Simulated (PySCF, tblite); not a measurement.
# C₅H₉PSe: geometry, infrared bands and NMR shifts

What infrared bands and NMR shifts should C₅H₉PSe (`[Se]=P1(C2CC2)CC1`) show?

Programs: tblite 0.8.0 and PySCF 2.14.0, with density-fitted response routines of our own. Each step states its level of theory. These are calculated values for one molecule in the gas phase, unless marked as measured. Atoms are numbered from 0 throughout.

## Step 1: The starting structure

16 atoms, charge 0, multiplicity 1; geometry from: force field or distance geometry start.

Bonds of the start (Å): Se0–P1 1.93, P1–C2 1.81, C2–C3 1.53, C3–C4 1.53, P1–C5 1.82, C5–C6 1.49, C6–P1 1.79, C4–C2 1.50, C2–H7 1.10, C3–H8 1.12, C3–H9 1.09, C4–H10 1.10, C4–H11 1.11, C5–H12 1.11, C5–H13 1.10, C6–H14 1.11, C6–H15 1.08.

## Step 2: Optimising the geometry with GFN2-xTB

What the job is given:

```
{"job": {"kind": "relax", "xc": "GFN2-xTB", "basis": "xTB"}, "charge": 0, "multiplicity": 1}
Se     0.352000    -2.042100     1.454300
P      0.627500    -0.455600     0.395000
C     -0.851900    -0.079200    -0.576300
C     -1.776400     0.878800     0.181800
C     -2.144400    -0.595100    -0.005900
C      1.870400     0.853600     0.172300
C      2.239400    -0.483100    -0.383800
H     -0.725000     0.141900    -1.643400
H     -1.488100     1.099600     1.243900
H     -2.383600     1.603800    -0.353700
H     -2.015900    -1.297100     0.833300
H     -2.977700    -0.849500    -0.693100
H      1.637600     1.672800    -0.533800
H      2.277200     1.224400     1.124800
H      3.005200    -1.021300     0.220600
H      2.346000    -0.643000    -1.447500
```

Started as:

```
$ OMP_NUM_THREADS=1 python probes_run.py task.json out
```

This one command runs all jobs of the session in turn.

**Question.** This job is followed by: GFN2-xTB harmonic vibrations, gas phase; GIAO PBE0/pcSseg-1 NMR shielding, non-relativistic, gas phase. Predict these results of the whole session: strongest single infrared mode (GFN2-xTB); zero-point energy (GFN2-xTB); 13C shifts against TMS (PBE0/pcSseg-1, means over atoms taken as alike); 1H shifts against TMS (PBE0/pcSseg-1, means over atoms taken as alike); 77Se shifts against Me2Se (PBE0/pcSseg-1); 31P shifts against H3PO4 (PBE0/pcSseg-1); surface potential, least and greatest.

As calculated:

```
                                                               quantity                             value
                              strongest single infrared mode (GFN2-xTB)              867 cm⁻¹, 106 km/mol
                                           zero-point energy (GFN2-xTB)                     78.5 kcal/mol
13C shifts against TMS (PBE0/pcSseg-1, means over atoms taken as alike)               16.9, 12.2, 3.0 ppm
 1H shifts against TMS (PBE0/pcSseg-1, means over atoms taken as alike)  1.47, 1.40, 1.05, 0.68, 0.19 ppm
                              77Se shifts against Me2Se (PBE0/pcSseg-1)                          -702 ppm
                               31P shifts against H3PO4 (PBE0/pcSseg-1)                         -83.7 ppm
                                  surface potential, least and greatest                -1.28 V and 1.32 V
```

In words: Over 105 steps the energy fell by 1.289 eV; of the close pairs, Se0–P1 changed most, 1.927 to 2.092 Å. No mode is imaginary among the 42: a minimum at this level. The strongest single mode, at 867 cm⁻¹, is spread over several atoms, H12, H15, H13, H14 among them. GFN2-xTB is a fitted tight-binding method: band positions and strengths are rough. Its intensities can rank the bands wrongly. At PBE0/pcSseg-1: The widest tensor belongs to Se0: span 710 ppm, with a paramagnetic part of -541 ppm. Spin-orbit coupling is left out, which matters for shieldings and couplings at and beside the heavy atoms.

Wall-clock times with 16 atoms in the input: PBE0/pcSseg-1 NMR shielding in PySCF, 33 s, on one thread of Arm Neoverse V2. The hosts were shared with other jobs.
